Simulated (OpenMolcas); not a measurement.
# A workflow on F

Aim: a series of 9 runs (ROHF/cc-pVDZ, CASSCF(7,4)/cc-pVDZ, CASPT2(7,4)/cc-pVDZ, CASPT2[IPEA 0](7,4)/cc-pVDZ, SC-NEVPT2(7,4)/cc-pVDZ, PC-NEVPT2(7,4)/cc-pVDZ, MC-PDFT[tPBE](7,4)/cc-pVDZ, MC-PDFT[ftPBE](7,4)/cc-pVDZ, and more) of F. 

The results are computed with OpenMolcas 26.06.

90 further runs of the same task are left out: 90 set aside as unsound or not needed.

### 1 A single-point energy at ROHF/cc-pVDZ (run 1)

Input file step1.inp:

```
&GATEWAY
 BasLib
 $CurrDir
 BasisSet
 F.cc-pVDZ....
 F1 0.000000 0.000000 0.000000 angstrom
 End of Basis

&SEWARD

&SCF
 UHF
 Spin
 2
 PrOrbitals
 1 1

&RASSCF
 FileOrb
 $Project.UnaOrb
 Spin
 2
 Nactel
 1 0 0
 Inactive
 4
 Ras2
 1
 OutOrbitals
 Canonical
 OrbListing
 Nothing
```

The basis set cc-pVDZ is read from a file made from the Basis Set Exchange's data (not shown).

The run is started by

```console
$ export MOLCAS_MEM=1860
$ pymolcas step1.inp > step1.log
```

What it wrote:

```text
--- Start Module: gateway ---
[...]
--- Stop Module: gateway /rc=_RC_ALL_IS_WELL_ ---
[...]
      Basis functions           14
[...]
--- Start Module: scf ---
[...]
       Convergence after   9 Iterations
[...]
::    Total SCF energy                                -99.3752403031
[...]
      Total spin, S                                     0.5010024338
[...]
--- Stop Module: scf /rc=_RC_ALL_IS_WELL_ ---
--- Start Module: rasscf ---
[...]
      Number of active orbitals                  1
[...]
      Spin quantum number                      0.5
[...]
      Active orbitals                            1
[...]
      Number of CSFs                             1
[...]
      Number of root(s) required                 1
[...]
      Convergence after  5 iterations
[...]
      printout of CI-coefficients larger than  0.05 for root  1
      energy=     -99.371862
      conf/sym  1     Coeff  Weight
             1  u   1.00000 1.00000
      Natural orbitals and occupation numbers for root  1
      sym 1:   1.000000
      ************************************************************************************************************************
      *                                                    Final results                                                     *
[...]
::    RASSCF root number  1 Total energy:    -99.37186194
[...]
      Total electronic charge=    9.000000
      Total            charge=    0.000000
[...]
      Dipole Moment (debye):
      Origin of the operator (angstrom)=    0.0000    0.0000    0.0000
                   X=  1.7344E-16               Y= -4.2444E-17               Z=  1.4845E-16           Total=  2.3221E-16
      Quadrupole Moment (debye*angstrom):
[...]
--- Stop Module: rasscf /rc=_RC_ALL_IS_WELL_ ---
[...]
```

It took 3.6 s on 1 thread of Intel Xeon Platinum 8259CL at 2.50GHz (Skylake/Cascade Lake), shared host; peak memory 0.37 GiB.

### 2 The F atom: a single-point energy at CASSCF(7,4)/cc-pVDZ (run 2)

Input file step2.input:

```
&GATEWAY
  BASLIB = $CurrDir
  BASISSET
  F.cc-pVDZ....
  F1 0.000000 0.000000 0.000000 angstrom
  End of Basis

&SEWARD

&RASSCF
  FILEORB = $CurrDir/step1.RasOrb
  SPIN = 2
  NACTEL = 7 0 0
  INACTIVE = 1
  RAS2 = 4
  ORBLISTING = Nothing
```

The basis set cc-pVDZ is read from a file made from the Basis Set Exchange's data (not shown).

Run the same way, it converges to -99.37186 Eh (log not shown).

Runs 3 to 7 aren't shown in full; the table further down has their settings and results.

### 3 The F atom: a single-point energy at MC-PDFT[ftPBE](7,4)/cc-pVDZ (run 8)

Input file step8.input:

```
&GATEWAY
BasLib = $CurrDir
BasisSet
F.cc-pVDZ....
F1 0.000000 0.000000 0.000000 angstrom
End of Basis
&SEWARD
&RASSCF
FileOrb = $CurrDir/step2.RasOrb
Spin = 2
Nactel = 7 0 0
Inactive = 1
Ras2 = 4
OrbListing = Nothing
&MCPDFT
KSDFT = FT:PBE
```

The basis set cc-pVDZ is read from a file made from the Basis Set Exchange's data (not shown).

Run the same way, it converges to -99.64614 Eh (log not shown).

### 4 The F atom: a single-point energy at MRCI(7,4)/cc-pVDZ (run 9)

Input file step9.inp:

```
* F MRCI

&GATEWAY
 BASLIB
 $CurrDir
 BASISSET
 F.cc-pVDZ....
 F1 0.000000 0.000000 0.000000 angstrom
 End of Basis

&SEWARD

&RASSCF
 FILEORB
 $CurrDir/step2.RasOrb
 SPIN
 2
 NACTEL
 7 0 0
 INACTIVE
 1
 RAS2
 4
 ORBLISTING
 Nothing

&MOTRA
 LUMORB
 FROZEN
 1

&GUGA
 ELECTRONS
 7
 SPIN
 2
 INACTIVE
 0
 ACTIVE
 4
 CIALL
 1

&MRCI
 SDCI
```

The basis set cc-pVDZ is read from a file made from the Basis Set Exchange's data (not shown).

Run the same way, it converges to -99.52370 Eh (log not shown).

### 5 Overview of the runs

```tsv
run	level	active rule	inactive	energy (Eh)	dipole moment (D) of the reference	wall time
1	ROHF/cc-pVDZ	–	–	-99.371862	0.00	3.6 s
2	CASSCF(7,4)/cc-pVDZ	full valence	1	-99.371862	0.00	2.1 s
3	CASPT2(7,4)/cc-pVDZ	full valence	1	-99.518267	0.00	2.2 s
4	CASPT2[IPEA 0](7,4)/cc-pVDZ	full valence	1	-99.520017	0.00	2.7 s
5	SC-NEVPT2(7,4)/cc-pVDZ	full valence	1	-99.499851	0.00	2.2 s
6	PC-NEVPT2(7,4)/cc-pVDZ	full valence	1	-99.500125	0.00	3 s
7	MC-PDFT[tPBE](7,4)/cc-pVDZ	full valence	1	-99.615401	0.00	2.7 s
8	MC-PDFT[ftPBE](7,4)/cc-pVDZ	full valence	1	-99.646141	0.00	2.8 s
9	MRCI(7,4)/cc-pVDZ	full valence	1	-99.523704	0.00	2.4 s
```

### 6 What came out

```
                                     quantity         value
                  F atom, run 9: total energy  -99.52370 Eh
F atom, run 9: dipole moment (CASSCF density)        0.00 D
```

**Reading.** Below the ROHF energy at the same shape and in the same basis (cc-pVDZ): CASSCF(7,4) +0.0 mEh; CASPT2(7,4) -146.4 mEh; CASPT2[IPEA 0](7,4) -148.2 mEh; SC-NEVPT2(7,4) -128.0 mEh; PC-NEVPT2(7,4) -128.3 mEh; MRCI(7,4) -151.8 mEh. Active-space methods hold only the correlation inside their space unless a perturbation or CI step follows. All runs together took 24 s, the longest 3.6 s.
